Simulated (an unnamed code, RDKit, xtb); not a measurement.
# Isomers of C2H11GeNSi, a sample narrowed down

A sample of isomers of C2H11GeNSi is drawn. Aim: find which of them has the lowest free energy at 298.15 K, then its properties. The sample is small against all isomers, and the most stable one of this formula need not be in it.

Plan: many cheap relaxations first (GFN2-xTB), then density-functional screening, relaxation at r2SCAN-D4/def2-SVP, vibrations (at GFN2-xTB) and a final energy. The numbers are computed, not measured.

## Step 1: Drawing up candidates

Isomers were taken from a list of plausible structures; this is a sample, not all of them. That gives 14 candidates.

```
label                         SMILES     spin
 c050             C[NH][GeH2][SiH2]C  singlet
 c309      C[CH2][Ge@H]([NH2])[SiH3]  singlet
 c361  [CH3][Ge@H]([NH2])[CH2][SiH3]  singlet
 c362                CCN[SiH2][GeH3]  singlet
 c456            C[N](C)[GeH2][SiH3]  singlet
 c471         C[CH2][GeH2][NH][SiH3]  singlet
 c491                NCC[SiH2][GeH3]  singlet
 c495        [CH3][GeH2][CH2][SiH2]N  singlet
 c505            C[SiH](C)[NH][GeH3]  singlet
 c605            CC[N]([SiH3])[GeH3]  singlet
 c634             CC[NH][GeH2][SiH3]  singlet
 c724        [CH3][GeH2][N](C)[SiH3]  singlet
 c755         NC[C@@H]([SiH3])[GeH3]  singlet
 c896            CN[SiH2][CH2][GeH3]  singlet
```

Candidates are built by distance geometry, with a force field where one applies, in up to four conformers (letters a to d).

Q: Predict the outcome of this search (final energies at CCSD(T)/def2-SVP + MP2/def2-TZVPP - MP2/def2-SVP).

| quantity | value |
| --- | --- |
| lowest structure found | C[SiH](C)[NH][GeH3], singlet |
| next finalist | [CH3][GeH2][CH2][SiH2]N, singlet, 7.5 kcal/mol higher in G |
| share at equilibrium, among the finalists | 100.0 % |

The search ends on `C[SiH](C)[NH][GeH3]`. Among the finalists first place is clear (7.5 kcal/mol); structures outside the list aren't covered. HF/STO-3G, r2SCAN-D4/def2-SVP, r2SCAN-D4/def2-SVP, relaxed, HF/def2-SVP and MP2/def2-SVP already put its bonding pattern lowest among the structures in one piece; GFN2-xTB favours the singlet CC[N]([SiH3])[GeH3] (c605c, not a finalist). 20 minima inside the window were never screened. Lowest found is not proven lowest: the search is finite, and each finalist counts with one conformer. Only 14 drawn patterns were tried, so whole families of isomers are missing, and the result ranks this sample alone. The lowest isomer need not be the one that is made and kept in a bottle, which depends on barriers.

One program was a development build of the unnamed code.
